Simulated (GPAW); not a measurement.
**RuSe: relaxation of cell and atoms with PBE**

RuSe:

```
Ru Se
1.0
     3.18769    0.00000    0.00000
     0.00000    3.18769    0.00000
     0.00000    0.00000    3.18769
Ru Se
1 1
Direct
  0.00000 0.00000 0.00000
  0.50000 0.50000 0.50000
```

The cell comes from a database or a generator and needn't be the stable form of this composition.

```yaml
Program: GPAW 26.7.0
Task: relaxation of cell and atoms
Functional: PBE
Potentials_or_basis: GPAW PAW data sets (gpaw-data 1.2.1)
Cutoff: 600 eV
Basis: pw
k_mesh: 8 × 8 × 8
Occupations: fermi-dirac, width 0.05 eV
Spin: no spin polarisation
Maxiter: 150
Optimizer: BFGS
Fmax: 0.02 eV/Å
Max_steps: 60
Convergence: density=1e-05 forces=0.0001
```

| Property | Result |
| --- | --- |
| Relaxed volume | 15.32 Å³/atom |
| Relaxed cell | a = 3.129 Å, b = 3.129 Å, c = 3.129 Å, α = 90.00°, β = 90.00°, γ = 90.00° |
| Space group after relaxing (to 0.05 Å) | Pm-3m (No. 221) |
| Energy gained by relaxing | 24.2 meV/atom |
| Ionic steps | 4 |
| Pressure after relaxing | 0.0 GPa |
| Band gap on the k mesh | none (metal or under the smearing width) |

The path:
```csv
step,energy change (eV),largest force (eV/Å),pressure (GPa),volume (Å³)
1,0.0000,0.0000,-8.50,32.39
2,-0.0264,0.0000,-5.96,31.80
3,-0.0481,0.0000,0.61,30.53
4,-0.0483,0.0000,-0.04,30.64
```

Final structure:
```cif
data_structure
_symmetry_space_group_name_H-M 'P 1'
_symmetry_Int_Tables_number 1
_cell_length_a 3.1292
_cell_length_b 3.1292
_cell_length_c 3.1292
_cell_angle_alpha 90.000
_cell_angle_beta 90.000
_cell_angle_gamma 90.000
_cell_volume 30.64
loop_
_atom_site_label
_atom_site_type_symbol
_atom_site_fract_x
_atom_site_fract_y
_atom_site_fract_z
_atom_site_occupancy
Ru1 Ru 0.00000 0.00000 0.00000 1
Se1 Se 0.50000 0.50000 0.50000 1
```

Levels at points of the mesh, in eV from the Fermi level:
```tsv
k point	band 8	band 9	band 10	band 11	band 12	band 13	band 14	band 15
(0.00, 0.00, 0.00)	-1.69	-1.69	-1.69	-0.91	-0.91	-0.91	2.99	8.76
(0.50, 0.00, 0.00)	-3.92	-3.29	-0.72	0.19	3.09	3.09	5.79	6.00
(0.50, 0.50, 0.00)	-3.65	-2.02	-2.02	-0.85	0.04	0.21	3.31	10.69
(0.50, 0.50, 0.50)	-7.39	0.29	0.29	2.56	2.56	2.56	2.85	2.85
```

Run time: 44 s on 1 thread of Arm Neoverse V2 (shared host), peak memory 0.21 GiB.

Caveat: the real-space grid changes only in steps as the cell moves.
